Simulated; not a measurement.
# Sc: one candidate structure

Where does Sc go from the start given, omega type (P6/mmm, No. 191)?

Computed with an electronic-structure code (DFT r2SCAN, scalar-relativistic, plane waves, PAW, unless a step's input says otherwise).

### 1 The structure to begin with

The structure is hexagonal, space group P6/mmm (No. 191). The conventional cell has a = 5.476 Å, b = 5.476 Å, c = 3.357 Å, α = 90.00°, β = 90.00°, γ = 120.00°. Around Sc (site symmetry 6/mmm) lie 14 Sc at 3.36 to 3.58 Å. Sc (site symmetry -6m2) has 11 Sc at 3.16 to 3.58 Å as nearest neighbours.

Structure file:

```xyz
3
Lattice="5.4761 0.0000 0.0000 -2.7381 4.7425 0.0000 0.0000 0.0000 3.3571" Properties=species:S:1:pos:R:3 pbc="T T T"
Sc    0.0000    0.0000    0.0000
Sc    0.0000    3.1616    1.6785
Sc    2.7381    1.5808    1.6785
```

### 2 A first look at the start

Input file input.yaml:

```yaml
crystal:
  lattice:
    - [5.4761195413, 0.0, 0.0]
    - [-2.7380597707, 4.7424586369, 0.0]
    - [0.0, 0.0, 3.357099371]
  atoms:
    - { symbol: Sc, position: [0.0, 0.0, 0.0] }
    - { symbol: Sc, position: [0.3333333333, 0.6666666667, 0.5] }
    - { symbol: Sc, position: [0.6666666667, 0.3333333333, 0.5] }
basis:
  ecutwfc: 500
kpoints:
  mp_grid: { grid: [6, 6, 6] }
hamiltonian:
  xc: r2scan
scf:
  occupations: { method: gaussian, width: 0.1 }
  lower_state_search: "off"
output:
  forces: true
  stress: true
  eigenvalues: true
```

What it wrote:

```text
Warning: RAYON_NUM_THREADS=1 ignored (pool sized by the plan → 1); use --threads N
Engine: dft, aarch64-unknown-linux-gnu
Pseudopotentials: kind: paw
Pseudopotential: Sc, paw, valence charge 11, recommended cutoff 500 eV (meta_gga), Sc.paw
Functional definition: r2SCAN
  parameter k0 = 0.174
  parameter k1 = 0.065
  parameter a1 = 4.9479
  exchange = r2scan_x(k0 = k0, k1 = k1, a1 = a1)
  correlation = r2scan_c
Crystal: 3 atoms, lattice volume = 87.185 Å³
Basis set: ecut = 500 eV, 2137 PW (Γ), exchange–correlation on 160×160×100 points (64 copies of the dense FFT grid, shifted against one another)
Bands: 21, of which v1, the nominal top of the filled ones, is band 17 counted from 1 (16 counted from 0)
Symmetry: 24 space group operations
Space group: P6/mmm (ITA 191), of the structure as read, at distance tolerance 4.4e-5 Å
k-points: 28 of 216
Non-local potential: Sc, projectors of the file, l = 0: 3, l = 1: 2, l = 2: 3, l = 3: 1
PAW form: soft (Blöchl's): semilocal exchange-correlation on the pseudo side does not see the compensation charge
PAW frozen core: Sc, regenerated for the run's functional (the file was generated under x = pbe(κ = 0.804, μ = 0.2195149727645171), c = pbe(β = 0.06672455060314922))
PAW one-centre angular grid: Sc, 590 points (default); XC on 160 Gauss nodes
Initial density: superposition of atomic densities (neutral atoms: chi_scale 0, normalization atom), corrected by the library's trained network
Initial wavefunctions: pseudopotential atomic-orbital guess
Functional: x = r2scan, c = r2scan; τ floored in thin density (d = 2e-4 eV/Å³)
SCF iter   1: F=-6421.183420 eV  HF=-6421.275929 eV  |F-HF|=9.25e-2  |Δ(HF+E_count)|=         —  Δρ=1.27e-2  dr2=1.84e-1  dr2_τ=4.99e-3  ethr=1.77e-3  ⟨swp⟩=4.0  Hψ=2421  notcnv=0
preconditioner: auto → Kerker (q_TF=auto, 2.320 Å⁻¹)  [metal: Δε(μ)=0.004 eV  Ē_g=2.324 eV  σ=0.100 eV  W_gap=0.02  n_scr=26 (ndim 8)  ℏωp=11.9 eV  f_vac=0.000  D(μ)=6.22/eV (n_scr^D=68)]
SCF iter   2: F=-6421.264785 eV  HF=-6421.280889 eV  |F-HF|=1.61e-2  |Δ(HF+E_count)|=   4.96e-3  Δρ=5.27e-3  dr2=3.26e-2  dr2_τ=1.26e-3  ethr=5.58e-4  ⟨swp⟩=2.9  Hψ=1384  notcnv=0  defer=4
SCF iter   3: F=-6421.273934 eV  HF=-6421.275128 eV  |F-HF|=1.19e-3  |Δ(HF+E_count)|=   5.76e-3  Δρ=1.90e-3  dr2=4.79e-3  dr2_τ=3.11e-4  ethr=9.86e-5  ⟨swp⟩=2.5  Hψ=1093  notcnv=0  defer=4
SCF iter   4: F=-6421.275329 eV  HF=-6421.275592 eV  |F-HF|=2.63e-4  |Δ(HF+E_count)|=   4.64e-4  Δρ=9.00e-4  dr2=8.92e-4  dr2_τ=7.86e-5  ethr=1.45e-5  ⟨swp⟩=2.0  Hψ=805  notcnv=0  defer=4
SCF iter   5: F=-6421.275682 eV  HF=-6421.275706 eV  |F-HF|=2.35e-5  |Δ(HF+E_count)|=   1.13e-4  Δρ=2.11e-4  dr2=7.02e-5  dr2_τ=1.78e-6  ethr=2.70e-6  ⟨swp⟩=2.4  Hψ=949  notcnv=0  defer=4
SCF iter   6: F=-6421.275718 eV  HF=-6421.275718 eV  |F-HF|=8.61e-8  |Δ(HF+E_count)|=   1.21e-5  Δρ=4.11e-5  dr2=1.35e-6  dr2_τ=1.09e-7  ethr=2.13e-7  ⟨swp⟩=2.0  Hψ=724  notcnv=0  defer=4
SCF iter   7: F=-6421.275718 eV  HF=-6421.275718 eV  |F-HF|=3.44e-8  |Δ(HF+E_count)|=   5.26e-7  Δρ=8.40e-6  dr2=6.60e-8  dr2_τ=2.13e-9  ethr=3.03e-10  ⟨swp⟩=3.8  Hψ=2333  notcnv=0
SCF 1 converged in 7 iterations: F = -6421.275718 eV  dr2 = 6.60e-8
SCF converged after 7 iterations
Free energy (F): -6421.275718 eV
Harris-Foulkes:  -6421.275718 eV  (|F-HF|=3.44e-8)
Internal energy: -6421.243254 eV  (E = F + TS)
E sigma→0 (E₀):  -6421.259486 eV
Entropy (-TS):   -0.032465 eV (-10.822 meV/atom)
Fermi energy:    7.505678 eV
--- Per-component energies (eV) ---
  E_band       = -609.876637
  E_kinetic    = 771.960091
  E_local      = -2723.615229  (includes V_loc(G=0)·N_el)
  E_nonlocal   = 243.661544
  E_hartree    = 925.944594
  E_xc         = -296.685361
  E_vxc        = -419.169756  (∫ρ·V_xc dr)
  E_paw        = -2890.713330  (= ΣΔE_a)
  E_vpaw       = -362.371034  (= ΣTr[D̂ρ^β])
  E_aug_tail   = 0.000015  (compensation charges beyond the density's cutoff)
  E_vtau       = 27.771917  (kinetic-family band-sum trace: ∫τ·v_τ [+ j·A + Jᵃ·Aᵃ] dr)
  E_ewald      = -2451.080101
  E_core_change = -0.715476  (= ΣΔE_core)
  E_smearing   = -0.032465  (= −TS)
  E_closure    = -0.000000  (closes the sum)
  Σ components = -6421.275718   (vs F -6421.275718, Δ=0.00e0)
--- Forces (eV/Å), atoms counted from 1 ---
  atom   1  Sc     0.00000000    -0.00000000     0.00000000
  atom   2  Sc     0.00000000    -0.00000000     0.00000000
  atom   3  Sc     0.00000000     0.00000000     0.00000000
  max |Σ_I F_I| component: 9.25e-18 eV/Å
--- Stress (GPa, compression-positive) ---
       -7.087277       0.000000       0.000000
        0.000000      -7.087277       0.000000
        0.000000       0.000000      -6.221903
  P = ⅓ Tr σ = -6.7988 GPa (-67.988 kbar)
--- Band table (eV; the first three rows and the last of 28) ---
  k-point 0: bands = ["-44.5705", "-44.5423", "-44.5198", "-22.2356", "-22.2356", "-22.1737", "-22.1737", "-22.1179", "-22.0720", "-22.0265", "-22.0265", "-22.0214", "2.4002", "6.9864", "7.3171", "7.3171", "7.3682", "7.3682", "8.0752", "8.9653", "9.4037"]
  k-point 1: bands = ["-44.5656", "-44.5405", "-44.5166", "-22.2309", "-22.2309", "-22.1638", "-22.1638", "-22.1558", "-22.1082", "-22.0620", "-22.0289", "-22.0289", "2.8417", "7.2056", "7.2591", "7.2591", "7.2730", "7.2730", "8.6372", "9.2183", "9.2183"]
  k-point 2: bands = ["-44.5548", "-44.5376", "-44.5102", "-22.2308", "-22.2213", "-22.2213", "-22.1799", "-22.1423", "-22.1419", "-22.1419", "-22.0357", "-22.0357", "4.0637", "7.0154", "7.0154", "7.1127", "7.1848", "7.1848", "9.1244", "9.1244", "9.1595"]
  k-point 27: bands = ["-44.5370", "-44.5278", "-44.5278", "-22.2738", "-22.2541", "-22.2541", "-22.1470", "-22.1293", "-22.1293", "-22.1170", "-22.1170", "-22.0181", "6.1875", "6.8652", "6.8652", "6.9750", "6.9750", "7.2552", "8.8188", "8.8188", "8.9920"]
```

Wall time 9.7 s (1 thread of an Arm CPU, shared host); peak memory 0.52 GiB.

From the probe: pressure -6.8 GPa, largest force 0.00 eV/Å, gap on this mesh none (metal). Stress or forces are large, so a loose relaxation on a coarse mesh comes first.

### 3 Rough relaxation on the coarse mesh

input.yaml: that of step 2 with these lines changed.

```diff
@@ -22 +22,6 @@
   eigenvalues: true
+relax:
+  adjacent_minimum: "off"
+  f_tol: 0.04
+  max_steps: 70
+  cell: { stress_tol: 0.4 }
```

What it wrote:

```text
Warning: RAYON_NUM_THREADS=1 ignored (pool sized by the plan → 1); use --threads N
Engine: dft, aarch64-unknown-linux-gnu
Pseudopotentials: kind: paw
Pseudopotential: Sc, paw, valence charge 11, recommended cutoff 500 eV (meta_gga), Sc.paw
Functional definition: r2SCAN
  parameter k0 = 0.174
  parameter k1 = 0.065
  parameter a1 = 4.9479
  exchange = r2scan_x(k0 = k0, k1 = k1, a1 = a1)
  correlation = r2scan_c
Crystal: 3 atoms, lattice volume = 87.185 Å³
Basis set: ecut = 500 eV, 2137 PW (Γ), exchange–correlation on 160×160×100 points (64 copies of the dense FFT grid, shifted against one another)
Bands: 21, of which v1, the nominal top of the filled ones, is band 17 counted from 1 (16 counted from 0)
Symmetry: 24 space group operations
Space group: P6/mmm (ITA 191), of the structure as read, at distance tolerance 4.4e-5 Å
k-points: 28 of 216
Non-local potential: Sc, projectors of the file, l = 0: 3, l = 1: 2, l = 2: 3, l = 3: 1
PAW form: soft (Blöchl's): semilocal exchange-correlation on the pseudo side does not see the compensation charge
PAW frozen core: Sc, regenerated for the run's functional (the file was generated under x = pbe(κ = 0.804, μ = 0.2195149727645171), c = pbe(β = 0.06672455060314922))
PAW one-centre angular grid: Sc, 590 points (default); XC on 160 Gauss nodes
Initial density: superposition of atomic densities (neutral atoms: chi_scale 0, normalization atom), corrected by the library's trained network
Initial wavefunctions: pseudopotential atomic-orbital guess
Functional: x = r2scan, c = r2scan; τ floored in thin density (d = 2e-4 eV/Å³)
SCF iter   1: F=-6421.183420 eV  HF=-6421.275929 eV  |F-HF|=9.25e-2  |Δ(HF+E_count)|=         —  Δρ=1.27e-2  dr2=1.84e-1  dr2_τ=4.99e-3  ethr=1.77e-3  ⟨swp⟩=4.0  Hψ=2421  notcnv=0
preconditioner: auto → Kerker (q_TF=auto, 2.320 Å⁻¹)  [metal: Δε(μ)=0.004 eV  Ē_g=2.324 eV  σ=0.100 eV  W_gap=0.02  n_scr=26 (ndim 8)  ℏωp=11.9 eV  f_vac=0.000  D(μ)=6.22/eV (n_scr^D=68)]
SCF iter   2: F=-6421.264785 eV  HF=-6421.280889 eV  |F-HF|=1.61e-2  |Δ(HF+E_count)|=   4.96e-3  Δρ=5.27e-3  dr2=3.26e-2  dr2_τ=1.26e-3  ethr=5.58e-4  ⟨swp⟩=2.9  Hψ=1384  notcnv=0  defer=4
SCF iter   3: F=-6421.273934 eV  HF=-6421.275128 eV  |F-HF|=1.19e-3  |Δ(HF+E_count)|=   5.76e-3  Δρ=1.90e-3  dr2=4.79e-3  dr2_τ=3.11e-4  ethr=9.86e-5  ⟨swp⟩=2.5  Hψ=1093  notcnv=0  defer=4
SCF iter   4: F=-6421.275329 eV  HF=-6421.275592 eV  |F-HF|=2.63e-4  |Δ(HF+E_count)|=   4.64e-4  Δρ=9.00e-4  dr2=8.92e-4  dr2_τ=7.86e-5  ethr=1.45e-5  ⟨swp⟩=2.0  Hψ=805  notcnv=0  defer=4
SCF iter   5: F=-6421.275682 eV  HF=-6421.275706 eV  |F-HF|=2.35e-5  |Δ(HF+E_count)|=   1.13e-4  Δρ=2.11e-4  dr2=7.02e-5  dr2_τ=1.78e-6  ethr=2.70e-6  ⟨swp⟩=2.4  Hψ=949  notcnv=0  defer=4
SCF iter   6: F=-6421.275718 eV  HF=-6421.275718 eV  |F-HF|=8.61e-8  |Δ(HF+E_count)|=   1.21e-5  Δρ=4.11e-5  dr2=1.35e-6  dr2_τ=1.09e-7  ethr=2.13e-7  ⟨swp⟩=2.0  Hψ=724  notcnv=0  defer=4
SCF iter   7: F=-6421.275718 eV  HF=-6421.275718 eV  |F-HF|=3.44e-8  |Δ(HF+E_count)|=   5.26e-7  Δρ=8.40e-6  dr2=6.60e-8  dr2_τ=2.13e-9  ethr=3.03e-10  ⟨swp⟩=3.8  Hψ=2333  notcnv=0
SCF 1 converged in 7 iterations: F = -6421.275718 eV  dr2 = 6.60e-8
relax step   1: F+E_penalty+E_count = -6421.27571842 eV  Δ(F+E_penalty+E_count) = +0.000e0 eV  max|allowed force component| = 1.850e-17 eV/Å  Δτ_max = 0.0000 Å  P = -6.799 GPa  Ω = 87.185 Å³  (7 SCF iters, dr2 threshold 1.00e-7 eV, accepted)
Crystal: 3 atoms, lattice volume = 75.438 Å³
Basis set: ecut = 500 eV, 1907 PW (Γ), exchange–correlation on 160×160×100 points (64 copies of the dense FFT grid, shifted against one another)
Initial density: handed on by an earlier stage of this run
Initial wavefunctions: those handed on with the density
iter 1 solved again at ethr=1.32e-5 eV; its pass at ethr=3.10e-3 eV (dr2=4.34e-3 eV) is discarded
SCF iter   1: F=-6421.540865 eV  HF=-6420.670585 eV  |F-HF|=8.70e-1  |Δ(HF+E_count)|=         —  Δρ=2.54e-3  dr2=4.26e-3  dr2_τ=3.60e-1  ethr=1.32e-5  ⟨swp⟩=1.3  Hψ=3731  notcnv=0
preconditioner: auto → none  [metal: Δε(μ)=0.071 eV  Ē_g=2.416 eV  σ=0.100 eV  W_gap=0.37  n_scr=8 (ndim 8)  ℏωp=12.8 eV  f_vac=0.000  D(μ)=5.52/eV (n_scr^D=56)]
SCF iter   2: F=-6421.588189 eV  HF=-6421.587372 eV  |F-HF|=8.18e-4  |Δ(HF+E_count)|=   9.17e-1  Δρ=1.91e-3  dr2=2.71e-3  dr2_τ=3.46e-4  ethr=1.29e-5  ⟨swp⟩=3.1  Hψ=1375  notcnv=0
SCF iter   3: F=-6421.588809 eV  HF=-6421.588391 eV  |F-HF|=4.18e-4  |Δ(HF+E_count)|=   1.02e-3  Δρ=1.08e-3  dr2=7.04e-4  dr2_τ=5.47e-5  ethr=8.22e-6  ⟨swp⟩=2.9  Hψ=1092  notcnv=0
SCF iter   4: F=-6421.586139 eV  HF=-6421.589427 eV  |F-HF|=3.29e-3  |Δ(HF+E_count)|=   1.04e-3  Δρ=1.36e-3  dr2=3.71e-3  dr2_τ=8.60e-5  ethr=2.13e-6  ⟨swp⟩=2.1  Hψ=1029  notcnv=0  recentre
SCF iter   5: F=-6421.588868 eV  HF=-6421.588947 eV  |F-HF|=7.89e-5  |Δ(HF+E_count)|=   4.80e-4  Δρ=4.00e-4  dr2=1.79e-4  dr2_τ=1.15e-5  ethr=2.13e-6  ⟨swp⟩=2.6  Hψ=1008  notcnv=0
SCF iter   6: F=-6421.588988 eV  HF=-6421.588988 eV  |F-HF|=1.25e-7  |Δ(HF+E_count)|=   4.09e-5  Δρ=7.24e-5  dr2=5.02e-6  dr2_τ=1.77e-7  ethr=5.42e-7  ⟨swp⟩=2.0  Hψ=711  notcnv=0
SCF iter   7: F=-6421.588989 eV  HF=-6421.588989 eV  |F-HF|=1.62e-7  |Δ(HF+E_count)|=   1.12e-6  Δρ=1.51e-5  dr2=1.50e-7  dr2_τ=2.58e-8  ethr=9.09e-10  ⟨swp⟩=3.4  Hψ=2499  notcnv=0
the search or the solves at the SCF's close seem to have found levels that the self-consistency loop had missed (the run counts 2). By its estimate they hold under 1e-12 electrons; where the run keeps them, the occupations were computed again with them
SCF 2 converged in 7 iterations: F = -6421.588989 eV  dr2 = 1.50e-7
relax step   2: F+E_penalty+E_count = -6421.58898919 eV  Δ(F+E_penalty+E_count) = -3.133e-1 eV  max|allowed force component| = 3.547e-17 eV/Å  Δτ_max = 0.0000 Å  P = -0.906 GPa  Ω = 75.438 Å³  energy of the carried Pulay correction = +5.911e-3 eV  (7 SCF iters, dr2 threshold 3.00e-7 eV, accepted)
Crystal: 3 atoms, lattice volume = 73.825 Å³
Basis set: ecut = 500 eV, 1847 PW (Γ), exchange–correlation on 160×160×100 points (64 copies of the dense FFT grid, shifted against one another)
iter 1 solved again at ethr=2.17e-6 eV; its pass at ethr=3.10e-3 eV (dr2=7.16e-4 eV) is discarded
SCF iter   1: F=-6421.595546 eV  HF=-6421.571086 eV  |F-HF|=2.45e-2  |Δ(HF+E_count)|=         —  Δρ=9.37e-4  dr2=7.29e-4  dr2_τ=1.17e-2  ethr=2.17e-6  ⟨swp⟩=1.6  Hψ=3753  notcnv=0
preconditioner: auto → none  [metal: Δε(μ)=0.036 eV  Ē_g=2.475 eV  σ=0.100 eV  W_gap=0.20  n_scr=8 (ndim 8)  ℏωp=13.0 eV  f_vac=0.000  D(μ)=5.04/eV (n_scr^D=56)]
SCF iter   2: F=-6421.596219 eV  HF=-6421.596956 eV  |F-HF|=7.38e-4  |Δ(HF+E_count)|=   2.59e-2  Δρ=7.86e-4  dr2=9.91e-4  dr2_τ=3.68e-5  ethr=2.17e-6  ⟨swp⟩=2.0  Hψ=1185  notcnv=0
SCF iter   3: F=-6421.596576 eV  HF=-6421.596912 eV  |F-HF|=3.37e-4  |Δ(HF+E_count)|=   4.40e-5  Δρ=5.43e-4  dr2=4.66e-4  dr2_τ=1.48e-5  ethr=2.17e-6  ⟨swp⟩=2.0  Hψ=843  notcnv=0
SCF iter   4: F=-6421.596880 eV  HF=-6421.596879 eV  |F-HF|=7.95e-7  |Δ(HF+E_count)|=   3.35e-5  Δρ=2.43e-4  dr2=4.80e-5  dr2_τ=1.38e-6  ethr=1.41e-6  ⟨swp⟩=1.9  Hψ=787  notcnv=0
SCF iter   5: F=-6421.596899 eV  HF=-6421.596901 eV  |F-HF|=1.44e-6  |Δ(HF+E_count)|=   2.20e-5  Δρ=7.02e-5  dr2=4.42e-6  dr2_τ=1.52e-7  ethr=1.45e-7  ⟨swp⟩=2.4  Hψ=823  notcnv=0
SCF iter   6: F=-6421.596902 eV  HF=-6421.596902 eV  |F-HF|=8.43e-8  |Δ(HF+E_count)|=   1.01e-6  Δρ=1.94e-5  dr2=3.22e-7  dr2_τ=4.73e-9  ethr=1.34e-8  ⟨swp⟩=2.1  Hψ=736  notcnv=0
SCF iter   7: F=-6421.596902 eV  HF=-6421.596902 eV  |F-HF|=5.42e-9  |Δ(HF+E_count)|=   8.56e-8  Δρ=4.37e-6  dr2=1.38e-8  dr2_τ=9.77e-10  ethr=9.09e-10  ⟨swp⟩=3.8  Hψ=1919  notcnv=0
SCF 3 converged in 7 iterations: F = -6421.596902 eV  dr2 = 1.38e-8
relax step   3: F+E_penalty+E_count = -6421.59690197 eV  Δ(F+E_penalty+E_count) = -7.913e-3 eV  max|allowed force component| = 3.238e-17 eV/Å  Δτ_max = 0.0000 Å  P = +0.180 GPa  Ω = 73.825 Å³  energy of the carried Pulay correction = +6.791e-3 eV  (7 SCF iters, dr2 threshold 3.00e-7 eV, accepted)
Basis set: ecut = 500 eV, 1847 PW (Γ), exchange–correlation on 160×160×96 points (64 copies of the dense FFT grid, shifted against one another)
Initial wavefunctions: pseudopotential atomic-orbital guess (no wavefunctions were taken with the density)
iter 1 solved again at ethr=5.53e-8 eV; its pass at ethr=3.10e-3 eV (dr2=1.82e-5 eV) is discarded
SCF iter   1: F=-6421.591553 eV  HF=-6421.591515 eV  |F-HF|=3.79e-5  |Δ(HF+E_count)|=         —  Δρ=4.12e-4  dr2=1.28e-5  dr2_τ=1.51e-4  ethr=5.53e-8  ⟨swp⟩=2.9  Hψ=3805  notcnv=0
preconditioner: auto → none  [metal: Δε(μ)=0.079 eV  Ē_g=2.473 eV  σ=0.100 eV  W_gap=0.38  n_scr=8 (ndim 8)  ℏωp=13.0 eV  f_vac=0.000  D(μ)=5.09/eV (n_scr^D=56)]
SCF iter   2: F=-6421.591554 eV  HF=-6421.591548 eV  |F-HF|=6.08e-6  |Δ(HF+E_count)|=   3.35e-5  Δρ=2.06e-4  dr2=3.14e-6  dr2_τ=6.03e-6  ethr=3.87e-8  ⟨swp⟩=3.0  Hψ=1225  notcnv=0
SCF iter   3: F=-6421.591554 eV  HF=-6421.591555 eV  |F-HF|=1.31e-6  |Δ(HF+E_count)|=   7.28e-6  Δρ=2.79e-5  dr2=1.52e-6  dr2_τ=5.53e-8  ethr=9.51e-9  ⟨swp⟩=2.7  Hψ=1074  notcnv=0
SCF iter   4: F=-6421.591555 eV  HF=-6421.591555 eV  |F-HF|=3.82e-7  |Δ(HF+E_count)|=   1.24e-7  Δρ=1.75e-5  dr2=4.51e-7  dr2_τ=3.11e-8  ethr=4.59e-9  ⟨swp⟩=2.0  Hψ=730  notcnv=0
SCF iter   5: F=-6421.591555 eV  HF=-6421.591555 eV  |F-HF|=2.14e-8  |Δ(HF+E_count)|=   3.80e-8  Δρ=5.13e-6  dr2=2.94e-8  dr2_τ=2.81e-9  ethr=1.37e-9  ⟨swp⟩=1.9  Hψ=681  notcnv=0
SCF iter   6: F=-6421.591555 eV  HF=-6421.591555 eV  |F-HF|=1.18e-11  |Δ(HF+E_count)|=  3.68e-10  Δρ=1.23e-6  dr2=8.31e-10  dr2_τ=2.87e-10  ethr=5.82e-12  ⟨swp⟩=2.7  Hψ=1893  notcnv=0
SCF 4 converged in 6 iterations: F = -6421.591555 eV  dr2 = 8.31e-10
relax step   4: F+E_penalty+E_count = -6421.59155534 eV  Δ(F+E_penalty+E_count) = +5.347e-3 eV  max|allowed force component| = 6.014e-17 eV/Å  Δτ_max = 0.0000 Å  P = +0.146 GPa  Ω = 73.825 Å³  stress off target by 2.60e-1 GPa  SCF on the basis re-selected at this cell (its energy is not comparable with the rows above)  (6 SCF iters)
basis re-selected at this cell: Δ(F+E_penalty+E_count) = +5.347e-3 eV, ΔP = -0.034 GPa vs the last step (what re-selecting the basis moved, of the pressure what is left beyond the Pulay correction that the steps carried, after the strain that the cell walked since its last selection, with what the two solves' SCF thresholds leave and, on support functions, any second-order correction that the steps lacked; it is no measure of the basis error at this ecutwfc). The dense FFT grid was sized anew with the basis: this SCF ran on 40×40×24 points, the steps before it on 40×40×25, so part of this shift can come from that change (see relax.cell in the input reference). This SCF's stress stands 2.60e-1 GPa from its target on what of the cell is left free (relax.cell.stress_tol is 4.00e-1 GPa) and its largest allowed force component is 6.01e-17 eV/Å (relax.f_tol is 4.00e-2 eV/Å): within both
SCF converged after 6 iterations
Free energy (F): -6421.591555 eV
Harris-Foulkes:  -6421.591555 eV  (|F-HF|=1.18e-11)
Internal energy: -6421.566095 eV  (E = F + TS)
E sigma→0 (E₀):  -6421.578825 eV
Entropy (-TS):   -0.025460 eV (-8.487 meV/atom)
Fermi energy:    9.275911 eV
--- Per-component energies (eV) ---
  E_band       = -540.390511
  E_kinetic    = 780.322323
  E_local      = -2523.779986  (includes V_loc(G=0)·N_el)
  E_nonlocal   = 245.824452
  E_hartree    = 858.572322
  E_xc         = -299.732374
  E_vxc        = -423.554382  (∫ρ·V_xc dr)
  E_paw        = -2891.923504  (= ΣΔE_a)
  E_vpaw       = -364.238341  (= ΣTr[D̂ρ^β])
  E_aug_tail   = 0.000015  (compensation charges beyond the density's cutoff)
  E_vtau       = 27.890613  (kinetic-family band-sum trace: ∫τ·v_τ [+ j·A + Jᵃ·Aᵃ] dr)
  E_ewald      = -2590.133867
  E_core_change = -0.715476  (= ΣΔE_core)
  E_smearing   = -0.025460  (= −TS)
  E_closure    = -0.000000  (closes the sum)
  Σ components = -6421.591555   (vs F -6421.591555, Δ=0.00e0)
--- Forces (eV/Å), atoms counted from 1 ---
  atom   1  Sc     0.00000000    -0.00000000    -0.00000000
  atom   2  Sc     0.00000000     0.00000000    -0.00000000
  atom   3  Sc    -0.00000000     0.00000000     0.00000000
  max |Σ_I F_I| component: 2.78e-17 eV/Å
--- Stress (GPa, compression-positive) ---
        0.088584      -0.000000      -0.000000
       -0.000000       0.088584      -0.000000
       -0.000000      -0.000000       0.260314
  P = ⅓ Tr σ = 0.1458 GPa (1.458 kbar)
--- Band table (eV; the first three rows and the last of 28) ---
  k-point 0: bands = ["-42.3232", "-42.2262", "-42.2097", "-20.0895", "-20.0895", "-19.9275", "-19.9275", "-19.8495", "-19.7620", "-19.6948", "-19.6948", "-19.6635", "3.8369", "8.5802", "9.1270", "9.1270", "9.2287", "9.2287", "10.1031", "11.1105", "11.5342"]
  k-point 1: bands = ["-42.3153", "-42.2206", "-42.2056", "-20.0814", "-20.0814", "-19.9098", "-19.9080", "-19.9080", "-19.8183", "-19.7285", "-19.7020", "-19.7020", "4.3304", "8.8325", "9.0144", "9.0144", "9.0311", "9.0311", "10.7509", "11.2901", "11.2901"]
  k-point 2: bands = ["-42.2993", "-42.2094", "-42.1975", "-20.0650", "-20.0650", "-20.0286", "-19.9294", "-19.8613", "-19.8613", "-19.8564", "-19.7241", "-19.7241", "5.6719", "8.5934", "8.5934", "8.8058", "8.8398", "8.8398", "11.2168", "11.2168", "11.2271"]
  k-point 27: bands = ["-42.2476", "-42.2476", "-42.1935", "-20.1504", "-20.0602", "-20.0602", "-19.9021", "-19.9021", "-19.8680", "-19.8043", "-19.8043", "-19.7003", "7.6696", "8.6290", "8.6290", "8.6678", "8.6678", "8.9542", "10.7773", "10.7773", "11.0032"]
--- Relaxed structure (3 steps of the walk, 3 accepted, 1 SCFs on fresh bases) ---
  F+E_penalty+E_count = -6421.59155534 eV   max|allowed force component| = 6.014e-17 eV/Å   (the final SCF, on the basis selected at the relaxed cell)
  cell:  # Å, volume = 73.8253 Å³
    - [5.147715836592929, 2.713631988247898e-11, 0.0]
    - [-2.5738579183199652, 4.458052685939373, 0.0]
    - [0.0, 0.0, 3.216959226794221]
  atoms:
    - { symbol: Sc, position: [7.433667057534846e-36, 3.440600693131139e-35, 0.0] }
    - { symbol: Sc, position: [0.3333333333333333, 0.6666666666666666, 0.5000000000000001] }
    - { symbol: Sc, position: [0.6666666666666667, 0.3333333333333333, 0.5000000000000001] }
```

It took 40 s on 1 thread of an Arm CPU, shared host; peak memory 0.54 GiB.

Step by step:

```
step  energy from step 1 (eV/cell)  largest force component (eV/Å)  pressure (GPa)  volume (Å³)
   1                        0.0000                          0.0000           -6.80        87.18
   2                       -0.3133                          0.0000           -0.91        75.44
   3                       -0.3212                          0.0000            0.18        73.83
   4                       -0.3158                          0.0000            0.15        73.83
```

Step 1 is the start. Step 4 repeats the geometry before it on a plane-wave basis chosen anew for that cell, so its energy need not be comparable with the rows above.

|  | before | after | change |
| --- | --- | --- | --- |
| a (Å) | 5.476 | 5.148 | -6.0 % |
| b (Å) | 5.476 | 5.148 | -6.0 % |
| c (Å) | 3.357 | 3.217 | -4.2 % |
| volume (Å³/atom) | 29.06 | 24.61 | -15.3 % |
| shortest distance (Å) | 3.162 | 2.972 | -6.0 % |
| space group (0.01 Å) | P6/mmm | P6/mmm | same |

The run keeps the 24 symmetry operations of the start, so it could not have lowered the symmetry.

(Continued in part 2 of 2.)
